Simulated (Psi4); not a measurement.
# GeNH4Cl (SMILES [NH2][GeH2][Cl]) at B3LYP/6-31G(d) (spherical functions)

Aim: the energy change on altering one bond length of GeNH4Cl at B3LYP/6-31G* (spherical functions), from 2 runs. 

The calculation is run with Psi4 1.11.

1 further run of the same task is left out (set aside as unsound or not needed).

### Step 1. Starting point

The species is GeNH4Cl (7 atoms), meant as a singlet with charge 0. SMILES: `[NH2][GeH2][Cl]`. The shape is that of a PBE0-D4/def2-TZVP optimisation. This is one conformer, not always the lowest.

Bond lengths: N1–Ge2 1.818 Å, Ge2–Cl3 2.176 Å, N1–H4 1.010 Å, N1–H5 1.010 Å, Ge2–H6 1.530 Å, Ge2–H7 1.530 Å. Angles: N1–Ge2–Cl3 112.8°, N1–Ge2–H6 108.7°, N1–Ge2–H7 108.7°, Cl3–Ge2–H6 105.8°, Cl3–Ge2–H7 105.8°, Ge2–N1–H4 115.0°, Ge2–N1–H5 115.0°, H6–Ge2–H7 115.1°, H4–N1–H5 109.1°.

### Step 2. A single-point energy at B3LYP/6-31G(d) (spherical functions)

The input, calc.in:

```
memory 1.6 GB

molecule {
  0 1
  N     -0.792900     0.515500    -0.722700
  Ge     0.579900     0.003300     0.353200
  Cl     0.394500    -2.054600     1.034500
  H     -1.700900     0.526800    -0.279600
  H     -0.858900     0.014700    -1.597700
  H      0.559300     0.864900     1.617200
  H      1.880200     0.061300    -0.450600
  symmetry c1
}

set basis 6-31G*
set reference rks
set puream true
set e_convergence 1e-09
set d_convergence 1e-08
set scf_type pk
set dft_radial_points 99
set dft_spherical_points 590

E, wfn = energy("b3lyp", return_wfn=True)
oeprop(wfn, "WIBERG_LOWDIN_INDICES", "MULLIKEN_CHARGES", "DIPOLE")
```

On the command line:

```
$ psi4 calc.in calc.out -n 1
```

calc.out:

```text
Psi4 1.11 release

   => Loading Basis Set <=

    Name: 6-31G*
    Role: ORBITAL
    Keyword: BASIS

         ---------------------------------------------------------
                                   SCF
                              RKS Reference
                        1 Threads,   1525 MiB Core
         ---------------------------------------------------------

  ==> Geometry <==

    Molecular point group: c1
    Full point group: C1

    Geometry (in Angstrom), charge = 0, multiplicity = 1:

       Center              X                  Y                   Z               Mass
    ------------   -----------------  -----------------  -----------------  -----------------
         N           -1.150891237295     1.011112294536    -1.128043286211    14.003074004430
         GE           0.221908762705     0.498912294536    -0.052143286211    73.921177761000
         CL           0.036508762705    -1.558987705464     0.629156713789    34.968852682000
         H           -2.058891237295     1.022412294536    -0.684943286211     1.007825032230
         H           -1.216891237295     0.510312294536    -2.003043286211     1.007825032230
         H            0.201308762705     1.360512294536     1.211856713789     1.007825032230
         H            1.522208762705     0.556912294536    -0.855943286211     1.007825032230

  Running in c1 symmetry.

  Rotational constants: A =      0.42143  B =      0.10883  C =      0.09090 [cm^-1]
  Rotational constants: A =  12634.18347  B =   3262.72475  C =   2725.18800 [MHz]
  Nuclear repulsion =  274.823479780225739

  Charge       = 0
  Multiplicity = 1
  Electrons    = 60
  Nalpha       = 30
  Nbeta        = 30

  ==> Algorithm <==

  SCF Algorithm Type is PK.
  DIIS enabled.
  MOM disabled.
  Fractional occupation disabled.
  Guess Type is SAD.
  Energy threshold   = 1.00e-09
  Density threshold  = 1.00e-08
  Integral threshold = 1.00e-12

  ==> Primary Basis <==

  Basis Set: 6-31G*
    Blend: 6-31G*
    Number of shells: 34
    Number of basis functions: 72
    Number of Cartesian functions: 77
    Spherical Harmonics?: true
    Max angular momentum: 2

  ==> DFT Potential <==

   => LibXC <=

    Version 7.1.2

   => Composite Functional: B3LYP <=

    B3LYP Hyb-GGA Exchange-Correlation Functional

    Deriv               =              1
    GGA                 =           TRUE
    Meta                =          FALSE

    Exchange Hybrid     =           TRUE
    MP2 Hybrid          =          FALSE

   => Exchange Functionals <=

    0.0800   Slater exchange
    0.7200         Becke 88

   => Exact (HF) Exchange <=

    0.2000               HF

   => Correlation Functionals <=

    0.1900   Vosko, Wilk & Nusair (VWN5_RPA)
    0.8100   Lee, Yang & Parr

   => LibXC Density Thresholds  <==

    XC_HYB_GGA_XC_B3LYP:  1.00E-15

   => Molecular Quadrature <=

    Radial Scheme          =       TREUTLER
    Pruning Scheme         =           NONE
    Nuclear Scheme         =       TREUTLER

    Blocking Scheme        =         OCTREE
    BS radius alpha        =              1
    Pruning alpha          =              1
    Radial Points          =             99
    Spherical Points       =            590
    Total Points           =         388595
    Total Blocks           =           2824
    Max Points             =            256
    Max Functions          =             70
    Weights Tolerance      =       1.00E-15

  ==> Integral Setup <==

  Using in-core PK algorithm.
   Calculation information:
      Number of atoms:                   7
      Number of AO shells:              34
      Number of primitives:            101
      Number of atomic orbitals:        77
      Number of basis functions:        72

      Integral cutoff                 1.00e-12
      Number of threads:                 1

  Performing in-core PK
  Using 6909012 doubles for integral storage.
  We computed 160790 shell quartets total.
  Whereas there are 177310 unique shell quartets.

  ==> DiskJK: Disk-Based J/K Matrices <==

    J tasked:                  Yes
    K tasked:                  Yes
    wK tasked:                  No
    Memory [MiB]:              526
    Schwarz Cutoff:          1E-12

  Cached 100.0% of DFT collocation blocks in 0.603 [GiB].

  Minimum eigenvalue in the overlap matrix is 2.1096307891E-02.
  Reciprocal condition number of the overlap matrix is 4.8635251170E-03.
    Using symmetric orthogonalization.

  ==> Pre-Iterations <==

  SCF Guess: Superposition of Atomic Densities via on-the-fly atomic UHF (no occupation information).

   -------------------------
    Irrep   Nso     Nmo
   -------------------------
     A         72      72
   -------------------------
    Total      72      72
   -------------------------

  ==> Iterations <==

                        Total Energy        Delta E     RMS |[F,P]|

   @RKS iter SAD: -2590.76861110738173   -2.59077e+03   0.00000e+00
   @RKS iter   1: -2592.65241743700744   -1.88381e+00   3.80600e-02 DIIS/ADIIS
   @RKS iter   2: -2590.19195448797109    2.46046e+00   6.78266e-02 DIIS/ADIIS
   @RKS iter   3: -2594.11734778557684   -3.92539e+00   6.45060e-03 DIIS/ADIIS
   @RKS iter   4: -2594.15551008008333   -3.81623e-02   1.02642e-03 DIIS/ADIIS
   @RKS iter   5: -2594.15779290806677   -2.28283e-03   2.96240e-04 DIIS/ADIIS
   @RKS iter   6: -2594.15794253148215   -1.49623e-04   9.12219e-05 DIIS
   @RKS iter   7: -2594.15796551447693   -2.29830e-05   1.04909e-05 DIIS
   @RKS iter   8: -2594.15796583775136   -3.23274e-07   2.58364e-06 DIIS
   @RKS iter   9: -2594.15796585790213   -2.01508e-08   3.64366e-07 DIIS
   @RKS iter  10: -2594.15796585821863   -3.16504e-10   6.75870e-08 DIIS
   @RKS iter  11: -2594.15796585822500   -6.36646e-12   1.00577e-08 DIIS
   @RKS iter  12: -2594.15796585822818   -3.18323e-12   1.88790e-09 DIIS
  Energy and wave function converged.

  ==> Post-Iterations <==

   Electrons on quadrature grid:
      Ntotal   =   59.9999994048 ; deviation = -5.952e-07

    Orbital Energies [Eh]
    ---------------------

    Doubly Occupied:

       1A   -398.764366     2A   -101.500510     3A    -49.840711
       4A    -44.365024     5A    -44.363909     6A    -44.363855
       7A    -14.329027     8A     -9.433724     9A     -7.194415
      10A     -7.188232    11A     -7.188001    12A     -6.273347
      13A     -4.446116    14A     -4.442767    15A     -4.442339
      16A     -1.250376    17A     -1.249377    18A     -1.247186
      19A     -1.244709    20A     -1.244626    21A     -0.861342
      22A     -0.799178    23A     -0.562696    24A     -0.501232
      25A     -0.405902    26A     -0.374647    27A     -0.372915
      28A     -0.311393    29A     -0.300551    30A     -0.273257

    Virtual:

      31A      0.005758    32A      0.019410    33A      0.062427
      34A      0.100537    35A      0.102276    36A      0.120595
      37A      0.151062    38A      0.187783    39A      0.201831
      40A      0.254274    41A      0.397121    42A      0.407705
      43A      0.433835    44A      0.496911    45A      0.513125
      46A      0.569190    47A      0.606258    48A      0.608921
      49A      0.695903    50A      0.795416    51A      0.847733
      52A      0.876446    53A      0.879461    54A      0.890120
      55A      0.919414    56A      0.933412    57A      0.958696
      58A      0.986974    59A      1.069727    60A      1.120696
      61A      1.225369    62A      1.288937    63A      1.740235
      64A      1.784065    65A      2.076221    66A      2.202475
      67A      2.396492    68A      3.313779    69A      3.325135
      70A      3.402659    71A      3.445507    72A      3.455673

    Final Occupation by Irrep:
              A
    DOCC [    30 ]
    NA   [    30 ]
    NB   [    30 ]

  @RKS Final Energy: -2594.15796585822818

   => Energetics <=

    Nuclear Repulsion Energy =            274.8234797802257390
    One-Electron Energy =               -4153.9312498052195224
    Two-Electron Energy =                1378.1511768339146329
    DFT Exchange-Correlation Energy =     -93.2013726671489025
    Empirical Dispersion Energy =           0.0000000000000000
    VV10 Nonlocal Energy =                  0.0000000000000000
    Total Energy =                      -2594.1579658582281809

Computation Completed

Properties will be evaluated at   0.000000,   0.000000,   0.000000 [a0]

Properties computed using the SCF density matrix

 Multipole Moments:

 ------------------------------------------------------------------------------------
     Multipole            Electronic (a.u.)      Nuclear  (a.u.)        Total (a.u.)
 ------------------------------------------------------------------------------------

 L = 1.  Multiply by 2.5417464519 to convert [e a0] to [Debye]
 Dipole X            :          3.2630621           -3.5654866           -0.3024245
 Dipole Y            :          0.5771509           -0.0182592            0.5588918
 Dipole Z            :          1.8596444           -2.2701227           -0.4104783
 Magnitude           :                                                    0.7565137

 ------------------------------------------------------------------------------------

	total time  =          8 seconds =       0.13 minutes

Properties will be evaluated at   0.000000,   0.000000,   0.000000 [a0]
OEProp: No title given, name of density matrix used for the following properties is 'SCF density'

 Multipole Moments:

 ------------------------------------------------------------------------------------
     Multipole            Electronic (a.u.)      Nuclear  (a.u.)        Total (a.u.)
 ------------------------------------------------------------------------------------

 L = 1.  Multiply by 2.5417464519 to convert [e a0] to [Debye]
 Dipole X            :          3.2630621           -3.5654866           -0.3024245
 Dipole Y            :          0.5771509           -0.0182592            0.5588918
 Dipole Z            :          1.8596444           -2.2701227           -0.4104783
 Magnitude           :                                                    0.7565137

 ------------------------------------------------------------------------------------
  Mulliken Charges: (a.u.)
   Center  Symbol    Alpha    Beta     Spin     Total
       1     N     3.87955  3.87955  0.00000 -0.75911
       2    GE    15.89245 15.89245  0.00000  0.21511
       3    CL     8.61614  8.61614  0.00000 -0.23228
       4     H     0.33196  0.33196  0.00000  0.33608
       5     H     0.33196  0.33196  0.00000  0.33609
       6     H     0.47398  0.47398  0.00000  0.05204
       7     H     0.47396  0.47396  0.00000  0.05208

   Total alpha = 30.00000, Total beta = 30.00000, Total charge = -0.00000

  Wiberg Bond Indices using Orthogonal Lowdin Orbitals:

  Irrep: 1 Size: 7 x 7

                 1                   2                   3                   4                   5

    1     0.00000000000000     1.33807677625964     0.06679878804954     0.90207748613879     0.90208858215524
    2     1.33807677625964     0.00000000000000     1.26192695014330     0.03465535973883     0.03465396605791
    3     0.06679878804954     1.26192695014330     0.00000000000000     0.00048666059752     0.00048655547206
    4     0.90207748613879     0.03465535973883     0.00048666059752     0.00000000000000     0.00698181710838
    5     0.90208858215524     0.03465396605791     0.00048655547206     0.00698181710838     0.00000000000000
    6     0.01582700493100     0.94682058240826     0.02832254102309     0.00055174212649     0.00747347181855
    7     0.01582525751821     0.94682724451246     0.02831929623336     0.00747393659012     0.00055174870586

                 6                   7

    1     0.01582700493100     0.01582525751821
    2     0.94682058240826     0.94682724451246
    3     0.02832254102309     0.02831929623336
    4     0.00055174212649     0.00747393659012
    5     0.00747347181855     0.00055174870586
    6     0.00000000000000     0.01142794929689
    7     0.01142794929689     0.00000000000000

  Atomic Valences:

 #  #
 Irrep: 1
      1:    3.240693895052423
      2:    4.562960879120396
      3:    1.386340791518871
      4:    0.952227002300130
      5:    0.952236141317998
      6:    1.010423291604284
      7:    1.010425432856898

    Psi4 run time: 0:00:07.86
```

It took 9 s on 1 thread of Intel Xeon 6975P-C (Granite Rapids), shared host; peak memory 0.92 GiB.

[end of part 1 of 2]
